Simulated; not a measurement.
# NbSiB3: a trial structure relaxed, part 3 of 3

The task: take a trial cell of NbSiB3 to zero force and stress.

DFT PBE, scalar-relativistic, plane waves, PAW.

### 6 A further run, with the input changed

File input.yaml:

```yaml
crystal:
  lattice:
    - [2.0189304631, 1.1656300464, 4.0577047648]
    - [-2.0189304631, 1.1656300464, 4.0577047648]
    - [0.0, -2.3312600927, 4.0577047648]
  atoms:
    - { symbol: Nb, position: [0.0, 0.0, 0.0] }
    - { symbol: Si, position: [0.5, 0.5, 0.5] }
    - { symbol: B, position: [0.0, 0.0, 0.5] }
    - { symbol: B, position: [0.5, 0.0, 0.0] }
    - { symbol: B, position: [0.0, 0.5, 0.0] }
basis:
  ecutwfc: 420
kpoints:
  mp_grid: { grid: [12, 12, 12] }
hamiltonian:
  xc: pbe
scf:
  occupations: { method: gaussian, width: 0.1 }
  initial_density: { chi_scale: 0.3 }
  convergence: { dr2_threshold: 0.0001 }
output:
  forces: true
  eigenvalues: true
  stress: true
relax:
  adjacent_minimum: "off"
  f_tol: 0.01
  max_steps: 80
  cell: { stress_tol: 0.05 }
```

Launch:

```console
$ dft run input.yaml --threads 1 --pin off --max-ram 2560MiB --backend cpu --events-out ev --progress --plain --runs-dir out
```

Standard output (excerpt; [...] marks lines left out):

```text
Warning: scf.convergence.dr2_threshold = 1e-4 eV is looser than this run's default, which is 1e-7 eV or tighter. The error in the forces grows as the threshold's square root, so leave the key out unless less accurate forces are enough
Warning: relax.cell: scf.convergence.dr2_threshold = 1e-4 eV is looser than the 5e-10 eV advised for a relaxation that steers and ends on the stress (1e-10 eV for each atom of the cell: 5). What an SCF threshold leaves in a stress goes as its square root, and in the free energy as the [...]
Warning: RAYON_NUM_THREADS=1 ignored (pool sized by the plan → 1); use --threads N
[...]
Pseudopotentials: kind: paw
[...]
--- Relaxed structure (4 steps of the walk, 4 accepted, 1 SCFs on fresh bases) ---
  F+E_penalty+E_count = -5651.48387819 eV   max|allowed force component| = 2.945e-30 eV/Å   (the final SCF, on the basis selected at the relaxed cell)
  cell:  # Å, volume = 57.3900 Å³
    - [2.028328194829547, 1.1710558293062865, 4.026883936193508]
    - [-2.028328194829547, 1.1710558293062865, 4.026883936193508]
    - [2.890001695738492e-33, -2.3421116585629536, 4.0268839362079385]
  atoms:
    - { symbol: Nb, position: [8.404893237038724e-35, -2.57530471216224e-35, 2.47591132268578e-35] }
    - { symbol: Si, position: [0.5, 0.5, 0.49999999999999994] }
    - { symbol: B, position: [0.0, 0.0, 0.5] }
    - { symbol: B, position: [0.5, 0.0, 0.0] }
    - { symbol: B, position: [0.0, 0.5, 0.0] }
```

Wall time 21 s (1 thread of AMD EPYC 9R45 (Zen 5), shared host); peak memory 0.51 GiB.

### 7 Can this result be trusted?

This run ends as converged, with warnings (force scf threshold loose, stress scf threshold loose). Its log warns: «scf.convergence.dr2_threshold = 1e-4 eV is looser than this run's default, which is 1e-7 eV or tighter. The error in the forces grows as the threshold's square root ...»

The threshold asked is loose, but the program put off the close and ended at dr2 = 2.7e-13, so little accuracy was lost here.

To undo it: delete scf.convergence.dr2_threshold (the default then holds).

| run | ending | energy change | pressure (GPa) | gap (eV) | force (eV/Å) | cycles | time |
| --- | --- | --- | --- | --- | --- | --- | --- |
| step 5 | converged | 0 | 0.0 | 0.00 | 0.00 | - | 21 s |
| altered | converged | 0.0 meV/atom | 0.0 | 0.00 | 0.00 | - | 21 s |

The changed start and convergence setting doesn't alter the result here (within 0.5 meV/atom).

### 8 Summary of results

This closing draws on all 3 parts. Changes of volume or cell count from the first structure of part 1.

| quantity | value |
| --- | --- |
| symmetry at the end (tolerance 0.05 Å) | space group R-3m (No. 166) |
| conventional cell | a = 4.057 Å, b = 4.057 Å, c = 12.081 Å, α = 90.00°, β = 90.00°, γ = 120.00° |
| volume | 11.48 Å³/atom |
| energy over the elements | +0.87 eV/atom |
| gap on the mesh | none (metal) |

In words: The space group R-3m (No. 166) is kept, and the volume per atom shrinks by 9.8 % from the first guess. With a positive formation energy it can't be a ground state. No finished test with a distortion of lower symmetry is shown, so the end may be a saddle point. Other magnetic orders were not searched.
